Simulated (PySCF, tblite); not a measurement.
# C5H5FOSe: geometry, infrared bands and NMR shifts

Aim: predict the infrared bands and NMR shifts of C5H5FOSe (`Oc1ccc(CF)[se]1`).

Computed with tblite 0.8.0 and PySCF 2.14.0, with density-fitted response routines of our own, on a single molecule in the gas phase. Atoms are numbered from 0 throughout.

**1. The molecule as given**

13 atoms, charge 0, multiplicity 1; geometry from: force field or distance geometry start.

Bonds of the start (Å): O0–C1 1.44, C1–C2 1.36, C2–C3 1.32, C3–C4 1.35, C4–C5 1.53, C5–F6 1.37, C4–Se7 1.97, Se7–C1 2.01, O0–H8 1.01, C2–H9 1.13, C3–H10 1.15, C5–H11 1.09, C5–H12 1.13.

**2. Relaxing the molecule with GFN2-xTB**

Job settings and geometry (Å):

```
{"job": {"kind": "relax", "xc": "GFN2-xTB", "basis": "xTB"}, "charge": 0, "multiplicity": 1}
O      3.221300     0.677400    -0.278300
C      1.805600     0.454200    -0.191600
C      1.221500    -0.763900    -0.071700
C     -0.098000    -0.830700    -0.002400
C     -0.843200     0.292300    -0.010200
C     -2.368700     0.351000     0.064100
F     -2.902300     0.297400    -1.195500
Se     0.356100     1.842700    -0.174600
H      3.792400     0.544200     0.549600
H      1.866300    -1.688800    -0.054100
H     -0.637800    -1.837200     0.095000
H     -2.668200     1.227900     0.642000
H     -2.749400    -0.565900     0.609900
```

The run is started by

```bash
$ OMP_NUM_THREADS=1 python probes_run.py task.json out
```

One launch serves the whole session: the jobs run in the order shown.

The program printed:

```text
step      E/eV     max force
  0    -684.55111    5.556
  1    -684.97677    2.225
  2    -685.10570    0.990
  3    -685.21614    0.996
  4    -685.27416    1.168
  5    -685.32848    0.649
  6    -685.35473    0.575
  7    -685.39087    0.449
  8    -685.40630    0.380
  9    -685.41708    0.369
 10    -685.42670    0.318
 11    -685.43649    0.314
 12    -685.44379    0.260
 13    -685.44962    0.225
 14    -685.45620    0.225
 15    -685.46364    0.298
 16    -685.47052    0.252
 17    -685.47633    0.171
 18    -685.48220    0.251
 19    -685.48981    0.282
 20    -685.49135    0.765
 21    -685.50257    0.229
 22    -685.50708    0.199
 23    -685.51242    0.230
 24    -685.51536    0.216
 25    -685.52049    0.134
 26    -685.52276    0.113
 27    -685.52566    0.212
 28    -685.52963    0.315
 29    -685.53422    0.332
 30    -685.53977    0.211
 31    -685.54330    0.156
 32    -685.54565    0.133
 33    -685.54741    0.164
 34    -685.54936    0.108
 35    -685.55054    0.133
 36    -685.55135    0.070
 37    -685.55185    0.068
 38    -685.55232    0.055
 39    -685.55273    0.058
 40    -685.55312    0.049
 41    -685.55340    0.038
 42    -685.55364    0.050
 43    -685.55385    0.050
 44    -685.55403    0.035
 45    -685.55416    0.034
 46    -685.55429    0.035
 47    -685.55448    0.052
 48    -685.55474    0.059
 49    -685.55501    0.042
 50    -685.55521    0.028
 51    -685.55535    0.031
 52    -685.55546    0.032
 53    -685.55554    0.025
 54    -685.55558    0.015
 55    -685.55560    0.012
 56    -685.55561    0.010
 57    -685.55562    0.010
 58    -685.55564    0.008
```

Hardware: 1 thread of Arm Neoverse N1, shared host.

Along the way: (not every step is listed)

```csv
step,energy from step 0 (eV),largest force (eV/Å)
0,0.0000,5.5563
1,-0.4257,2.2253
2,-0.5546,0.9899
3,-0.6650,0.9959
4,-0.7231,1.1680
5,-0.7774,0.6486
6,-0.8036,0.5749
7,-0.8398,0.4490
8,-0.8552,0.3804
12,-0.8927,0.2605
16,-0.9194,0.2517
20,-0.9402,0.7653
24,-0.9642,0.2159
28,-0.9785,0.3147
32,-0.9945,0.1326
36,-1.0002,0.0699
40,-1.0020,0.0489
44,-1.0029,0.0348
48,-1.0036,0.0589
52,-1.0044,0.0320
53,-1.0044,0.0252
54,-1.0045,0.0151
55,-1.0045,0.0117
56,-1.0045,0.0097
57,-1.0045,0.0100
58,-1.0045,0.0082
```

Close pairs (by a distance rule), those that changed most:

```
  bond  before (Å)  after (Å)  change (Å)
C1–Se7       2.007      1.867      -0.140
 C2–C3       1.323      1.417      +0.094
 O0–C1       1.436      1.352      -0.084
C4–Se7       1.967      1.889      -0.078
C3–H10       1.146      1.077      -0.069
 C2–H9       1.128      1.077      -0.050
 O0–H8       1.015      0.965      -0.050
 C4–C5       1.528      1.489      -0.040
```

The end geometry stands in the next job.

**3. Infrared spectrum with GFN2-xTB**

Job settings and geometry (Å):

```
{"job": {"kind": "ir", "xc": "GFN2-xTB", "basis": "xTB"}, "charge": 0, "multiplicity": 1}
O      2.991925     0.979164    -0.057506
C      1.729117     0.499116    -0.013112
C      1.305870    -0.789825     0.037548
C     -0.104304    -0.929458     0.072438
C     -0.811435     0.229263     0.057367
C     -2.294062     0.361962     0.042214
F     -2.777328     0.389311    -1.253638
Se     0.328362     1.733344    -0.030187
H      3.627126     0.252959    -0.073466
H      1.977585    -1.631966     0.053014
H     -0.580083    -1.894887     0.112217
H     -2.624460     1.296821     0.507702
H     -2.772702    -0.495317     0.527680
```

The program printed:

```text
mode    cm-1     km/mol
  1      22.9      3.44
  2      92.6      1.88
  3     205.7      4.51
  4     231.3      3.64
  5     298.6     18.13
  6     309.1    120.24
  7     370.1     11.80
  8     414.7     16.10
  9     483.2     12.04
 10     511.2     11.85
 11     577.7      1.90
 12     597.5     10.60
 13     705.3      1.57
 14     774.9     30.21
 15     835.0      3.80
 16     936.9     10.12
 17     975.3     92.76
 18    1030.5    145.73
 19    1089.7    145.66
 20    1137.0      9.91
 21    1196.3     19.80
 22    1211.9     37.56
 23    1227.7      5.15
 24    1303.8     14.76
 25    1334.9     29.61
 26    1426.3      2.15
 27    1519.1    228.71
 28    1583.1     58.77
 29    2936.6     19.00
 30    2939.0     26.47
 31    3101.4     19.85
 32    3112.3     24.05
 33    3503.7     19.17
```

Hardware: 1 thread of Arm Neoverse N1, shared host.

The strongest bands and the atoms that carry them (share of the mass-weighted mode):

```
cm⁻¹  km/mol                                 atoms
 309   120.2                      H8 79 %, C1 11 %
 775    30.2            H9 72 %, C2 15 %, H10 11 %
 975    92.8                      C5 55 %, F6 36 %
1030   145.7            H10 25 %, O0 11 %, C2 10 %
1090   145.7             H9 34 %, H8 28 %, O0 13 %
1212    37.6  H8 27 %, C1 26 %, H12 13 %, H11 10 %
1519   228.7    C4 29 %, C1 26 %, C3 24 %, C2 16 %
1583    58.8    C1 29 %, C2 22 %, C4 21 %, C3 20 %
```

**4. Nuclear shieldings: PBE0/pcSseg-1**

The job, as its differences from that of step 3:

```diff
@@ -1,2 +1,2 @@
-{"job": {"kind": "ir", "xc": "GFN2-xTB", "basis": "xTB"}, "charge": 0, "multiplicity": 1}
+{"job": {"kind": "nmr", "xc": "PBE0", "basis": "pcSseg-1"}, "charge": 0, "multiplicity": 1}
 O      2.991925     0.979164    -0.057506
```

Method: GIAO PBE0/pcSseg-1 NMR shielding, non-relativistic, gas phase.

The program printed:

```text
coarse grid: 56072 points
cycle   1  E = -2769.0380465188  dE =  4.369e-01  |g| = 9.869e-01  |ddm| = 3.789e+00
cycle   2  E = -2768.9578438529  dE =  8.020e-02  |g| = 1.100e+00  |ddm| = 1.416e+00
cycle   3  E = -2769.1388819694  dE = -1.810e-01  |g| = 1.838e-01  |ddm| = 1.006e+00
cycle   4  E = -2769.1450803124  dE = -6.198e-03  |g| = 4.692e-02  |ddm| = 1.940e-01
cycle   5  E = -2769.1454929497  dE = -4.126e-04  |g| = 2.030e-02  |ddm| = 5.946e-02
cycle   6  E = -2769.1455864337  dE = -9.348e-05  |g| = 3.417e-03  |ddm| = 1.821e-02
cycle   7  E = -2769.1455882655  dE = -1.832e-06  |g| = 1.812e-03  |ddm| = 4.986e-03
final grid: 118792 points
cycle   8  E = -2769.1455330366  dE =  1.945e-06  |g| = 3.260e-03  |ddm| = 5.755e-03
cycle   9  E = -2769.1455256629  dE =  7.374e-06  |g| = 6.176e-03  |ddm| = 9.608e-03
cycle  10  E = -2769.1455358781  dE = -1.022e-05  |g| = 5.337e-04  |ddm| = 6.258e-03
cycle  11  E = -2769.1455359482  dE = -7.010e-08  |g| = 7.487e-05  |ddm| = 4.871e-04
cycle  12  E = -2769.1455359492  dE = -1.005e-09  |g| = 1.641e-05  |ddm| = 7.685e-05
cycle  13  E = -2769.1455359492  dE = -5.866e-11  |g| = 3.589e-06  |ddm| = 1.925e-05
converged SCF energy = -2769.1455359492

GIAO shielding tensors (ppm)
atom      isotropic    diamagn.    paramagn.     s11        s22        s33       span
  0 O      209.713     384.086    -174.373    144.891    232.387    251.861    106.970
  1 C        0.563     256.027    -255.464    -74.108      4.851     70.946    145.053
  2 C       79.075     256.401    -177.326     20.496     82.554    134.176    113.680
  3 C       50.953     251.171    -200.219    -28.643     42.691    138.810    167.453
  4 C       42.731     261.557    -218.826    -35.157     50.271    113.080    148.237
  5 C      103.970     234.496    -130.526     72.417     89.699    149.793     77.376
  6 F      374.285     471.211     -96.926    327.586    348.127    447.142    119.555
  7 Se    1233.935    2995.507   -1761.572    866.504   1393.060   1442.241    575.736
  8 H       27.056      30.233      -3.177     19.141     24.722     37.305     18.164
  9 H       25.700      31.625      -5.925     22.571     25.224     29.305      6.734
 10 H       24.778      31.913      -7.135     21.994     24.048     28.293      6.299
 11 H       26.341      26.783      -0.442     21.695     27.554     29.774      8.079
 12 H       26.070      27.025      -0.954     21.425     26.797     29.988      8.563
```

Wall time 55 s (1 thread of Arm Neoverse N1, shared host); peak memory 0.8 GiB.

The references, computed at this level on geometries of the same kind, shield at (ppm): 1H TMS 31.72, 13C TMS 186.9, 19F CFCl3 170.9, 17O H2O 336.1, 77Se Me2Se 1758. Their shielding less the atom's gives the shift. The references are single molecules in the gas phase, so shifts against H2O, NH3, PH3, H3PO4 or CFCl3 are not on the usual liquid scales and can be off by tens of ppm. Atoms listed in one row are averaged.

```csv
atoms,environment,σ (ppm),δ (ppm)
C1,aromatic carbon bearing oxygen,0.6,186.4
C4,substituted aromatic carbon,42.7,144.2
C3,aromatic CH,51.0,136.0
C2,aromatic CH,79.1,107.8
C5,"sp3 CH2 bonded to F, on an aromatic ring",104.0,83.0
H10,hydrogen on an aromatic CH,24.78,6.94
H9,hydrogen on an aromatic CH,25.70,6.02
"H11, H12","hydrogen on an sp3 CH2 bonded to F, on an aromatic ring",26.21,5.51
H8,hydrogen on a phenol-type oxygen,27.06,4.66
O0,phenol-type oxygen,209.7,126.4
F6,fluorine on an sp3 carbon,374.3,-203.3
Se7,"selenium bonded to 2 C, in a 5-membered ring",1234,524
```

Charges from the same density, by scheme (e):

| atoms | Mulliken | IAO | Hirshfeld | ESP fit |
| --- | --- | --- | --- | --- |
| O0 | -0.37 | -0.46 | -0.19 | -0.45 |
| C1 | 0.04 | 0.06 | 0.04 | 0.15 |
| C2 | -0.09 | -0.27 | -0.12 | -0.38 |
| C3 | 0.03 | -0.15 | -0.07 | -0.09 |
| C4 | -0.47 | -0.21 | -0.07 | -0.28 |
| C5 | 0.31 | 0.03 | 0.01 | 0.20 |
| F6 | -0.34 | -0.33 | -0.14 | -0.24 |
| Se7 | 0.25 | 0.35 | 0.14 | 0.14 |

Mayer bond orders: O0–C1 1.08, C1–C2 1.50, C2–C3 1.25, C3–C4 1.55, C4–C5 1.07, C5–F6 0.91, C4–Se7 1.10, Se7–C1 1.15.

Ring of atoms C1, C2, C3, C4, Se7: NICS(0) -11.2, NICS(1) -8.8, NICS(1)zz -17.6 ppm (means of both faces).

Orbitals, density, ELF and potential are computed afterwards from the orbital file.

Frontier orbitals at PBE0/pcSseg-1, with the share of their density that lies nearest to each atom:

```
orbital  energy (eV)                                    lies on
   HOMO        -6.40                  C4 27 %; C1 21 %; C2 15 %
   LUMO        -0.64  C1, C4 about 21 % each; Se7 17 %; C3 15 %
```

ELF in a plane through or near 10 of the atoms.

Values, 10 rows by 14 columns:
```
0.00 0.00 0.00 0.00 0.00 0.00 0.00 0.00 0.00 0.00 0.00 0.00 0.00 0.00
0.00 0.00 0.00 0.00 0.00 0.05 0.50 0.55 0.11 0.00 0.00 0.00 0.00 0.00
0.00 0.00 0.00 0.25 0.07 0.10 0.73 0.80 0.36 0.00 0.03 0.00 0.00 0.00
0.00 0.00 0.07 0.84 0.79 0.34 0.48 0.32 0.23 0.50 0.73 0.04 0.00 0.00
0.00 0.00 0.64 0.91 0.79 0.44 0.48 0.83 0.58 0.47 0.60 0.02 0.00 0.00
0.00 0.00 0.72 0.65 0.10 0.75 0.54 0.86 0.47 0.59 0.75 0.03 0.00 0.00
0.00 0.00 0.00 0.02 0.93 0.84 0.87 0.36 0.31 0.39 0.91 0.17 0.00 0.00
0.00 0.00 0.00 0.08 0.99 0.92 0.08 0.99 0.99 0.00 0.02 0.00 0.00 0.00
0.00 0.00 0.00 0.00 0.03 0.02 0.01 0.67 0.48 0.00 0.00 0.00 0.00 0.00
0.00 0.00 0.00 0.00 0.00 0.00 0.00 0.00 0.00 0.00 0.00 0.00 0.00 0.00
```
The map spans 12.4 Å across and 9.0 Å up, centred on the molecule. Atoms in the plane (x, y in Å): O0 (-2.9, 1.1), C1 (-1.7, 0.6), C2 (-1.3, -0.7), C3 (0.1, -0.9), C4 (0.8, 0.2), C5 (2.3, 0.3), Se7 (-0.3, 1.7), H8 (-3.6, 0.4), H9 (-2.0, -1.5), H10 (0.5, -1.9).

On the surface of density 0.002 e/bohr³ the electrostatic potential runs from -1.31 V near F6 to 2.61 V near H8.

**5. Outcome**

| quantity | value |
| --- | --- |
| strongest single infrared mode (GFN2-xTB) | 1519 cm⁻¹, 229 km/mol |
| zero-point energy (GFN2-xTB) | 54.3 kcal/mol |
| 13C shifts against TMS (PBE0/pcSseg-1) | 186.4, 144.2, 136.0, 107.8, 83.0 ppm |
| 1H shifts against TMS (PBE0/pcSseg-1, means over atoms taken as alike) | 6.94, 6.02, 5.51, 4.66 ppm |
| 17O shifts against H2O (PBE0/pcSseg-1) | 126.4 ppm |
| 19F shifts against CFCl3 (PBE0/pcSseg-1) | -203.3 ppm |
| 77Se shifts against Me2Se (PBE0/pcSseg-1) | 524 ppm |
| surface potential, least and greatest | -1.31 V and 2.61 V |

**Reading.** Over 58 steps the energy fell by 1.005 eV; of the close pairs, C1–Se7 changed most, 2.007 to 1.867 Å. No mode is imaginary among the 33: a minimum at this level. The strongest single mode, at 1519 cm⁻¹, moves mainly C4, C1 and C3. GFN2-xTB is a fitted tight-binding method: band positions and strengths are rough. Its intensities can rank the bands wrongly. At PBE0/pcSseg-1: The largest span, 576 ppm, is at Se7, where the paramagnetic term is -1762 ppm. NICS(1)zz of -18 ppm above the planar ring from C1 marks a diatropic (aromatic) ring current. At PBE0/pcSseg-1, counted by nearest atom on the grid, the HOMO lies on C4 27 %; C1 21 %, the LUMO on C1, C4 about 21 % each; Se7 17 %. Spin-orbit coupling is left out, which matters for shieldings and couplings at and beside the heavy atoms.
